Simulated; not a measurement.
**MoWO4: random occupations of a lattice**

This session takes MoWO4 and sets out to place the elements on a lattice in several ways and compare the relaxed cells.

Program: an electronic-structure code. Level of theory: DFT PBEsol, scalar-relativistic, plane waves, PAW. These are calculated values, not measurements.

### Step 1. Starting point

The cell holds 18 atoms (Mo3O12W3): a = 5.699 Å, b = 5.699 Å, c = 7.437 Å, α = 71.87°, β = 71.87°, γ = 72.72°.

The sites of an ideal rutile lattice, at a guessed lattice constant, take 3 Mo, 3 W; 12 O (sublattices apart by semicolons), with a shake of 0.02 Å. Warren-Cowley parameters of the first shell (negative: unlike neighbours preferred): Mo-W -0.33. In a cell this small the draw can fall short of the order aimed at.

Its coordinates follow in the input file.

### Step 2. Relaxation without symmetry, coarse mesh

Cell and atoms move without symmetry, on a coarse mesh with loose thresholds.

input.yaml

```yaml
crystal:
  lattice:
    - [0.0, -4.77811268, 3.10577324]
    - [-4.77811268, 0.0, 3.10577324]
    - [-4.77811268, -4.77811268, -3.10577324]
  atoms:
    - { symbol: O, position: [0.2282540349, 0.2381186237, 0.4679203105] }
    - { symbol: O, position: [0.5602260549, 0.5638754187, 0.129106178] }
    - { symbol: O, position: [0.8981848977, 0.9034050146, 0.7928238353] }
    - { symbol: O, position: [0.0990617769, 0.094228851, 0.2075530105] }
    - { symbol: O, position: [0.4348318712, 0.4372969136, 0.8649533545] }
    - { symbol: O, position: [0.7697079161, 0.7638259082, 0.5387754707] }
    - { symbol: O, position: [0.6423629495, 0.0298104203, 0.1662840426] }
    - { symbol: O, position: [0.9708633384, 0.3651054488, 0.8344467042] }
    - { symbol: O, position: [0.3017627572, 0.69907487, 0.4988568175] }
    - { symbol: O, position: [0.0291050595, 0.6361373572, 0.1618661555] }
    - { symbol: O, position: [0.3648466667, 0.9791004189, 0.8289756189] }
    - { symbol: O, position: [0.6942038704, 0.3093327315, 0.4975485358] }
    - { symbol: Mo, position: [0.9955775188, 0.0070762685, 0.0020528289] }
    - { symbol: Mo, position: [0.3367989291, 0.3310976499, 0.1609165525] }
    - { symbol: Mo, position: [0.6638978477, 0.6592283654, 0.8342507661] }
    - { symbol: W, position: [0.3263340622, 0.3272155655, 0.6718901913] }
    - { symbol: W, position: [0.6700416437, 0.6604865613, 0.3340072929] }
    - { symbol: W, position: [0.0059422839, 0.0026014664, 0.5007280967] }
  symmetry: { detect: false }
basis:
  ecutwfc: 420
kpoints:
  mp_grid: { grid: [3, 3, 2], shift: [0.0, 0.0, 0.5] }
hamiltonian:
  xc: pbesol
scf:
  occupations: { method: gaussian, width: 0.1 }
  lower_state_search: "off"
output:
  forces: true
  stress: true
  eigenvalues: true
relax:
  adjacent_minimum: "off"
  f_tol: 0.04
  max_steps: 50
  cell: { stress_tol: 0.3 }
```

Started as:

```
$ dft run input.yaml --threads 4 --pin off --max-ram 9216MiB --backend cpu --events-out ev --progress --plain --runs-dir out
```

What it wrote, shortened:

```text
Warning: RAYON_NUM_THREADS=4 ignored (pool sized by the plan → 4); use --threads N
[...]
Pseudopotentials: kind: paw
Pseudopotential: O, paw, valence charge 6, recommended cutoff 420 eV (normal), O.paw
Pseudopotential: Mo, paw, valence charge 14, recommended cutoff 420 eV (normal), Mo.paw
Pseudopotential: W, paw, valence charge 14, recommended cutoff 420 eV (normal), W.paw
Functional definition: PBEsol
[...]
Crystal: 18 atoms, lattice volume = 212.718 Å³
Basis set: ecut = 420 eV, 4169 PW (Γ), exchange–correlation on 80×80×100 points (8 copies of the dense FFT grid, shifted against one another)
Bands: 96, of which v1, the nominal top of the filled ones, is band 78 counted from 1 (77 counted from 0)
[...]
relax step   1: F+E_penalty+E_count = -52193.03835386 eV  Δ(F+E_penalty+E_count) = +0.000e0 eV  max|allowed force component| = 1.713e0 eV/Å  Δτ_max = 0.0000 Å  P = -14.477 GPa  Ω = 212.718 Å³  (9 SCF iters, dr2 threshold 1.00e-7 eV, accepted)
[...]
relax step   6: F+E_penalty+E_count = -52197.17797725 eV  Δ(F+E_penalty+E_count) = -2.410e-2 eV  max|allowed force component| = 1.604e-1 eV/Å  Δτ_max = 0.0262 Å  P = +0.436 GPa  Ω = 195.483 Å³  energy of the carried Pulay correction = +8.081e-2 eV  (5 SCF iters, dr2 threshold 1.80e-6 eV, accepted)
[...]
relax step   7: F+E_penalty+E_count = -52197.17994668 eV  Δ(F+E_penalty+E_count) = -1.969e-3 eV  max|allowed force component| = 3.493e-2 eV/Å  Δτ_max = 0.0089 Å  P = +0.053 GPa  Ω = 195.774 Å³  energy of the carried Pulay correction = +7.939e-2 eV  (5 SCF iters, dr2 threshold 1.80e-6 eV, accepted)
```

### Step 3. More of the same log: elements placed on the rutile lattice at random

Output, continued:

```text
Initial wavefunctions: pseudopotential atomic-orbital guess (no wavefunctions were taken with the density)
iter 1 solved again at ethr=6.87e-8 eV; its pass at ethr=3.10e-3 eV (dr2=1.07e-4 eV) is discarded
SCF iter   1: F=—  HF=-52197.181437 eV  |F-HF|=—  |Δ(HF+E_count)|=         —  Δρ=5.95e-4  dr2=7.39e-5  ethr=6.87e-8  ⟨swp⟩=3.9  Hψ=5746  notcnv=0
preconditioner: auto → LDOS  [metal: Δε(μ)=0.096 eV  Ē_g=10.856 eV  σ=0.100 eV  W_gap=0.49  n_scr=56 (ndim 8)  ℏωp=27.6 eV  f_vac=0.047  D(μ)=7.07/eV (n_scr^D=56)  β→1.0]
SCF iter   2: F=—  HF=-52197.181851 eV  |F-HF|=—  |Δ(HF+E_count)|=   4.14e-4  Δρ=5.24e-5  dr2=1.97e-6  ethr=4.74e-8  ⟨swp⟩=2.0  Hψ=1312  notcnv=0
SCF iter   3: F=—  HF=-52197.181962 eV  |F-HF|=—  |Δ(HF+E_count)|=   1.10e-4  Δρ=1.95e-5  dr2=6.41e-7  ethr=1.27e-9  ⟨swp⟩=2.0  Hψ=1433  notcnv=0
SCF iter   4: F=—  HF=-52197.181961 eV  |F-HF|=—  |Δ(HF+E_count)|=   1.67e-7  Δρ=3.45e-6  dr2=1.74e-8  ethr=4.11e-10  ⟨swp⟩=2.0  Hψ=1432  notcnv=0
SCF iter   5: F=-52197.181961 eV  HF=-52197.181961 eV  |F-HF|=4.51e-10  |Δ(HF+E_count)|=   3.90e-9  Δρ=7.03e-7  dr2=6.50e-10  ethr=4.15e-12  ⟨swp⟩=5.7  Hψ=2960  notcnv=0
SCF 8 converged in 5 iterations: F = -52197.181961 eV  dr2 = 6.50e-10
relax step   8: F+E_penalty+E_count = -52197.18196136 eV  Δ(F+E_penalty+E_count) = -2.015e-3 eV  max|allowed force component| = 3.456e-2 eV/Å  Δτ_max = 0.0000 Å  P = -0.018 GPa  Ω = 195.774 Å³  stress off target by 5.14e-1 GPa  SCF on the basis re-selected at this cell (its energy is not comparable with the rows above)  (5 SCF iters)
basis re-selected at this cell: Δ(F+E_penalty+E_count) = -2.015e-3 eV, ΔP = -0.071 GPa vs the last step (what re-selecting the basis moved, of the pressure what is left beyond the Pulay correction that the steps carried, after the strain that the cell walked since its last selection, with what the two solves' SCF thresholds leave and, on support functions, any second-order correction that the steps lacked; it is no measure of the basis error at this ecutwfc). This SCF's stress stands 5.14e-1 GPa from its target on what of the cell is left free (relax.cell.stress_tol is 3.00e-1 GPa) and its largest allowed force component is 3.46e-2 eV/Å (relax.f_tol is 4.00e-2 eV/Å): not within both, so this SCF does not close the relaxation
Crystal: 18 atoms, lattice volume = 195.721 Å³
iter 1 solved again at ethr=1.12e-6 eV; its pass at ethr=3.10e-3 eV (dr2=1.75e-3 eV) is discarded
SCF iter   1: F=—  HF=-52197.183254 eV  |F-HF|=—  |Δ(HF+E_count)|=         —  Δρ=7.26e-4  dr2=1.87e-3  ethr=1.12e-6  ⟨swp⟩=2.1  Hψ=3667  notcnv=0
preconditioner: auto → LDOS  [metal: Δε(μ)=0.096 eV  Ē_g=10.856 eV  σ=0.100 eV  W_gap=0.50  n_scr=56 (ndim 8)  ℏωp=27.6 eV  f_vac=0.047  D(μ)=6.97/eV (n_scr^D=52)  β→1.0]
SCF iter   2: F=—  HF=-52197.183090 eV  |F-HF|=—  |Δ(HF+E_count)|=   1.64e-4  Δρ=3.39e-4  dr2=2.78e-4  ethr=1.12e-6  ⟨swp⟩=2.0  Hψ=1218  notcnv=0
SCF iter   3: F=—  HF=-52197.183125 eV  |F-HF|=—  |Δ(HF+E_count)|=   3.51e-5  Δρ=1.21e-4  dr2=5.55e-5  ethr=1.78e-7  ⟨swp⟩=2.0  Hψ=1434  notcnv=0
SCF iter   4: F=—  HF=-52197.183117 eV  |F-HF|=—  |Δ(HF+E_count)|=   7.85e-6  Δρ=3.37e-5  dr2=4.44e-6  ethr=3.56e-8  ⟨swp⟩=2.0  Hψ=905  notcnv=0
SCF iter   5: F=-52197.183117 eV  HF=-52197.183117 eV  |F-HF|=9.16e-8  |Δ(HF+E_count)|=   5.20e-7  Δρ=6.61e-6  dr2=1.13e-7  ethr=4.24e-10  ⟨swp⟩=8.8  Hψ=3992  notcnv=0
SCF 9 converged in 5 iterations: F = -52197.183117 eV  dr2 = 1.13e-7
relax step   9: F+E_penalty+E_count = -52197.18311657 eV  Δ(F+E_penalty+E_count) = -1.155e-3 eV  max|allowed force component| = 5.498e-3 eV/Å  Δτ_max = 0.0035 Å  P = +0.008 GPa  Ω = 195.721 Å³  energy of the carried Pulay correction = +2.903e-4 eV  (5 SCF iters, dr2 threshold 6.62e-7 eV, accepted)
iter 1 solved again at ethr=2.37e-8 eV; its pass at ethr=3.10e-3 eV (dr2=3.70e-5 eV) is discarded
SCF iter   1: F=—  HF=-52197.182613 eV  |F-HF|=—  |Δ(HF+E_count)|=         —  Δρ=1.22e-5  dr2=1.26e-7  ethr=2.37e-8  ⟨swp⟩=4.1  Hψ=6191  notcnv=0
preconditioner: auto → LDOS  [metal: Δε(μ)=0.097 eV  Ē_g=10.855 eV  σ=0.100 eV  W_gap=0.50  n_scr=56 (ndim 8)  ℏωp=27.6 eV  f_vac=0.047  D(μ)=7.00/eV (n_scr^D=52)  β→1.0]
SCF iter   2: F=—  HF=-52197.182709 eV  |F-HF|=—  |Δ(HF+E_count)|=   9.62e-5  Δρ=3.28e-6  dr2=1.94e-8  ethr=8.06e-11  ⟨swp⟩=3.1  Hψ=1647  notcnv=0
SCF iter   3: F=—  HF=-52197.182709 eV  |F-HF|=—  |Δ(HF+E_count)|=   1.86e-9  Δρ=1.97e-6  dr2=8.86e-9  ethr=4.15e-12  ⟨swp⟩=7.7  Hψ=3498  notcnv=0
SCF iter   4: F=-52197.182709 eV  HF=-52197.182709 eV  |F-HF|=1.60e-10  |Δ(HF+E_count)|=   1.95e-9  Δρ=3.15e-7  dr2=1.86e-10  ethr=4.15e-12  ⟨swp⟩=4.0  Hψ=2666  notcnv=0
SCF 10 converged in 4 iterations: F = -52197.182709 eV  dr2 = 1.86e-10
relax step  10: F+E_penalty+E_count = -52197.18270925 eV  Δ(F+E_penalty+E_count) = +4.073e-4 eV  max|allowed force component| = 5.484e-3 eV/Å  Δτ_max = 0.0000 Å  P = +0.006 GPa  Ω = 195.721 Å³  stress off target by 2.25e-2 GPa  SCF on the basis re-selected at this cell (its energy is not comparable with the rows above)  (4 SCF iters)
basis re-selected at this cell: Δ(F+E_penalty+E_count) = +4.073e-4 eV, ΔP = -0.002 GPa vs the last step (what re-selecting the basis moved, of the pressure what is left beyond the Pulay correction that the steps carried, after the strain that the cell walked since its last selection, with what the two solves' SCF thresholds leave and, on support functions, any second-order correction that the steps lacked; it is no measure of the basis error at this ecutwfc). This SCF's stress stands 2.25e-2 GPa from its target on what of the cell is left free (relax.cell.stress_tol is 3.00e-1 GPa) and its largest allowed force component is 5.48e-3 eV/Å (relax.f_tol is 4.00e-2 eV/Å): within both
SCF converged after 4 iterations
Free energy (F): -52197.182709 eV
Harris-Foulkes:  -52197.182709 eV  (|F-HF|=1.60e-10)
Internal energy: -52197.147701 eV  (E = F + TS)
E sigma→0 (E₀):  -52197.165205 eV
Entropy (-TS):   -0.035008 eV (-1.945 meV/atom)
Fermi energy:    13.818837 eV
--- Per-component energies (eV) ---
  E_band       = -925.589977
  E_kinetic    = 4772.504395
  E_local      = -9852.490886  (includes V_loc(G=0)·N_el)
  E_nonlocal   = 1017.675269
  E_hartree    = 3446.862796
  E_xc         = -2210.276104
  E_vxc        = -2514.460251  (∫ρ·V_xc dr)
  E_paw        = -36566.381436  (= ΣΔE_a)
  E_vpaw       = -1242.573888  (= ΣTr[D̂ρ^β])
  E_aug_tail   = 0.029578  (compensation charges beyond the density's cutoff)
  E_ewald      = -12806.788042
  E_core_change = 1.716729  (= ΣΔE_core)
  E_smearing   = -0.035008  (= −TS)
  E_closure    = 0.000000  (closes the sum)
  Σ components = -52197.182709   (vs F -52197.182709, Δ=0.00e0)
--- Forces (eV/Å), atoms counted from 1 ---
  atom   1  O      0.00039334     0.00030083    -0.00397996
  atom   2  O      0.00016544     0.00015908     0.00143598
  atom   3  O     -0.00529633    -0.00524380     0.00026617
  atom   4  O      0.00473349     0.00464107    -0.00280565
  atom   5  O     -0.00087856    -0.00053633    -0.00229536
  atom   6  O     -0.00051516    -0.00018230     0.00261337
  atom   7  O     -0.00107963     0.00071044    -0.00300846
  atom   8  O     -0.00002392     0.00030113     0.00174009
  atom   9  O      0.00481747    -0.00446040    -0.00000693
  atom  10  O      0.00084820    -0.00116428    -0.00295027
  atom  11  O      0.00053516    -0.00029496     0.00145827
  atom  12  O     -0.00548448     0.00522413    -0.00025119
  atom  13  Mo    -0.00004252     0.00024487     0.00169325
  atom  14  Mo    -0.00203141    -0.00248578     0.00444904
  atom  15  Mo     0.00349425     0.00312601    -0.00224056
  atom  16  W     -0.00382752    -0.00444608    -0.00414296
  atom  17  W      0.00380450     0.00284172     0.00544995
  atom  18  W      0.00038756     0.00126450     0.00257502
  max |Σ_I F_I| component: 2.03e-7 eV/Å
--- Stress (GPa, compression-positive) ---
        0.006089       0.011209       0.006871
        0.011209       0.007219       0.006184
        0.006871       0.006184       0.003937
  P = ⅓ Tr σ = 0.0057 GPa (0.057 kbar)
--- Band table (eV; the first three rows and the last of 9) ---
  k-point 0: bands = ["-61.5155", "-61.4420", "-61.4126", "-48.1759", "-48.1020", "-48.0927", "-26.0510", "-25.9453", "-25.9152", "-25.8876", "-25.8526", "-25.7477", "-25.7043", "-25.6273", "-25.5816", "-22.6490", "-22.4837", "-22.4229", "-22.4026", "-22.3457", "-22.2894", "-22.2310", "-22.2073", "-22.0270", "-6.8900", "-6.0765", "-5.9983", "-5.7648", "-5.7118", "-5.7022", "-5.3767", "-5.3271", "-5.3063", "-5.1883", "-5.1013", "-5.0753", "4.8356", "5.2061", "5.7060", "5.8349", "5.8385", "5.9802", "6.1832", "6.2466", "6.4305", "6.5727", "6.7486", "7.0867", "7.2956", "7.3739", "7.4744", "7.6063", "7.6450", "7.6989", "8.1249", "8.2603", "8.8984", "8.9497", "8.9521", "9.0515", "9.2480", "9.3917", "9.4901", "9.7033", "9.9129", "9.9370", "10.1115", "10.3186", "10.3979", "10.4304", "10.6995", "11.1706", "11.6243", "11.9581", "13.5174", "13.5441", "13.6267", "13.6849", "13.7646", "13.8819", "14.4940", "14.7413", "14.9537", "14.9826", "15.1240", "15.1725", "16.1427", "16.8079", "17.0268", "17.1821", "17.2695", "17.5066", "18.3618", "18.6061", "18.6619", "18.8181"]
  k-point 1: bands = ["-61.5155", "-61.4420", "-61.4126", "-48.1756", "-48.1023", "-48.0927", "-26.0367", "-25.9324", "-25.9090", "-25.8933", "-25.8531", "-25.7455", "-25.7122", "-25.6257", "-25.6071", "-22.6764", "-22.4728", "-22.4166", "-22.4106", "-22.3538", "-22.2761", "-22.2268", "-22.2192", "-22.0034", "-6.6677", "-6.0553", "-5.9865", "-5.9258", "-5.8439", "-5.6885", "-5.4695", "-5.3901", "-5.2892", "-5.2072", "-5.0866", "-4.9422", "5.2677", "5.4392", "5.5659", "5.6497", "5.6997", "6.0370", "6.1295", "6.2545", "6.3020", "6.4380", "6.6992", "7.2692", "7.4213", "7.5631", "7.6696", "7.7637", "7.9564", "8.0420", "8.3691", "8.4331", "8.5103", "8.7163", "8.7736", "8.8092", "8.8975", "8.9623", "9.2233", "9.3299", "9.8220", "9.9677", "10.0393", "10.1553", "10.4069", "10.4116", "10.5162", "10.8888", "11.8523", "12.0322", "12.9371", "13.4446", "13.6484", "13.7854", "14.4611", "14.6958", "15.0555", "15.2248", "15.3290", "15.4521", "15.5020", "15.6113", "15.8573", "16.1098", "16.3424", "16.6253", "17.4299", "17.5594", "17.7022", "18.3381", "18.3603", "18.7051"]
  k-point 2: bands = ["-61.5155", "-61.4420", "-61.4126", "-48.1759", "-48.1020", "-48.0927", "-26.0739", "-25.9341", "-25.9103", "-25.8965", "-25.8535", "-25.7454", "-25.7109", "-25.6271", "-25.5588", "-22.6224", "-22.4733", "-22.4175", "-22.4111", "-22.3554", "-22.2862", "-22.2248", "-22.2190", "-22.0547", "-6.4640", "-6.1269", "-6.0710", "-5.9563", "-5.8868", "-5.7086", "-5.5361", "-5.4562", "-5.3802", "-5.2108", "-4.8789", "-4.8583", "5.4111", "5.4963", "5.5949", "5.7028", "5.7820", "5.8677", "5.9807", "6.0814", "6.4105", "6.8157", "6.8505", "6.9469", "7.0781", "7.3718", "7.4955", "7.5560", "7.7248", "8.1484", "8.6303", "8.7022", "8.8042", "8.8894", "8.9299", "9.0509", "9.1863", "9.2227", "9.3107", "9.3700", "9.4049", "9.5021", "9.9520", "10.1292", "10.1870", "10.3061", "10.4208", "10.9139", "12.6489", "12.6824", "12.8857", "12.9068", "12.9473", "13.3671", "13.6442", "14.7056", "14.7851", "14.8810", "15.0468", "15.2391", "15.3180", "15.7560", "15.9230", "16.6892", "17.3901", "17.5866", "17.6828", "17.7864", "17.9494", "18.1002", "18.2320", "18.8572"]
  k-point 8: bands = ["-61.5155", "-61.4420", "-61.4126", "-48.1757", "-48.1020", "-48.0928", "-26.0560", "-25.9340", "-25.9164", "-25.8887", "-25.8523", "-25.7464", "-25.7113", "-25.6263", "-25.5818", "-22.6495", "-22.4739", "-22.4274", "-22.4109", "-22.3418", "-22.2804", "-22.2307", "-22.2185", "-22.0272", "-6.4093", "-6.2619", "-6.0073", "-5.9628", "-5.7858", "-5.7408", "-5.4891", "-5.3431", "-5.3091", "-5.2244", "-5.1118", "-4.9222", "5.1792", "5.4249", "5.6680", "5.7293", "5.7515", "5.9024", "5.9482", "6.3931", "6.8502", "6.9626", "7.0659", "7.1204", "7.2535", "7.4354", "7.7174", "7.7386", "7.7802", "7.9160", "8.1777", "8.3149", "8.5063", "8.6447", "8.7315", "8.8473", "9.0930", "9.1347", "9.3441", "9.4259", "9.4971", "9.7023", "9.9149", "9.9869", "10.0366", "10.1901", "10.2303", "10.5340", "11.8860", "12.2829", "13.2294", "13.4662", "13.6533", "13.7270", "14.4615", "14.7216", "14.8724", "15.0848", "15.2899", "15.3511", "15.5577", "15.7813", "15.9981", "16.2055", "16.7624", "17.0401", "17.2535", "17.6582", "17.9000", "18.2936", "18.4398", "18.7507"]
--- Relaxed structure (8 steps of the walk, 8 accepted, 2 SCFs on fresh bases) ---
  F+E_penalty+E_count = -52197.18270925 eV   max|allowed force component| = 5.484e-3 eV/Å   (the final SCF, on the basis selected at the relaxed cell)
  cell:  # Å, volume = 195.7209 Å³
    - [0.0023566147826997114, -4.923294704809245, 2.691671035423961]
    - [-4.923304745436881, 0.0023691113521857356, 2.6916902609154905]
    - [-4.920787694237283, -4.920802646748618, -2.6914626611500934]
  atoms:
    - { symbol: O, position: [0.2369091950552042, 0.23776164281602535, 0.48161302551960744] }
    - { symbol: O, position: [0.5738723616502855, 0.5747274592171782, 0.14629972650471296] }
    - { symbol: O, position: [0.9074228124457233, 0.9082672803737458, 0.8084940596579976] }
    - { symbol: O, position: [0.09172806509338124, 0.0925493513504044, 0.19068750318543032] }
    - { symbol: O, position: [0.42525068716980247, 0.42606256347248006, 0.8529008667022931] }
    - { symbol: O, position: [0.762226903333759, 0.7630316256502596, 0.5175843495154004] }
    - { symbol: O, position: [0.6129410148233864, 0.04863435010980455, 0.16851678684753288] }
    - { symbol: O, position: [0.9513237219624735, 0.3870341439895283, 0.8306927402194325] }
    - { symbol: O, position: [0.28215699331319444, 0.7178069365243445, 0.49961130631136785] }
    - { symbol: O, position: [0.04779372535186088, 0.6137773011792589, 0.16850507199671758] }
    - { symbol: O, position: [0.3861947639418373, 0.9521595367671394, 0.8306785420809539] }
    - { symbol: O, position: [0.7169752609334483, 0.28297767523059447, 0.4995903683107733] }
    - { symbol: Mo, position: [0.9995357282009161, 0.00037295427301820006, -0.0003631149712387538] }
    - { symbol: Mo, position: [0.3336006246881393, 0.33444307764531434, 0.16548329903419404] }
    - { symbol: Mo, position: [0.665465593143998, 0.6663044545261787, 0.8337745283280289] }
    - { symbol: W, position: [0.32959701746473646, 0.33043242097511133, 0.671163657126624] }
    - { symbol: W, position: [0.6694739676884336, 0.6703133217197361, 0.3280822234336748] }
    - { symbol: W, position: [-0.00046495746058036747, 0.000361757679879976, 0.4996408225964961] }
```

It took 32 s on 4 threads of Intel Xeon 6975P-C (Granite Rapids), shared host; peak memory 0.78 GiB.

The steps of the relaxation:

```
step  energy from step 1 (eV/cell)  largest force component (eV/Å)  pressure (GPa)  volume (Å³)
   1                        0.0000                          1.7131          -14.48       212.72
   2                       -2.1880                          1.1610           -3.59       202.06
   3                       -3.7489                          0.3915           -0.38       197.55
   4                       -4.0096                          0.6415            1.39       194.55
   5                       -4.1155                          0.6484            0.37       195.60
   6                       -4.1396                          0.1604            0.44       195.48
   7                       -4.1416                          0.0349            0.05       195.77
   8                       -4.1436                          0.0346           -0.02       195.77
   9                       -4.1448                          0.0055            0.01       195.72
  10                       -4.1444                          0.0055            0.01       195.72
```

Step 1 is the start. Steps 8, 10 repeat the geometry before on a plane-wave basis chosen anew for that cell, so the energy can jump there without any move; the table keeps such jumps.

| input's cell | before | after | change |
| --- | --- | --- | --- |
| a (Å) | 5.699 | 5.611 | -1.5 % |
| b (Å) | 5.699 | 5.611 | -1.5 % |
| c (Å) | 7.437 | 7.461 | +0.3 % |
| α (°) | 71.87 | 66.09 | -5.79° |
| β (°) | 71.87 | 66.09 | -5.79° |
| γ (°) | 72.72 | 76.74 | +4.02° |
| volume (Å³/atom) | 11.82 | 10.87 | -8.0 % |

The atom that moved most is O2, by 0.21 Å, apart from the change of the cell.

(Continued in part 2 of 4.)
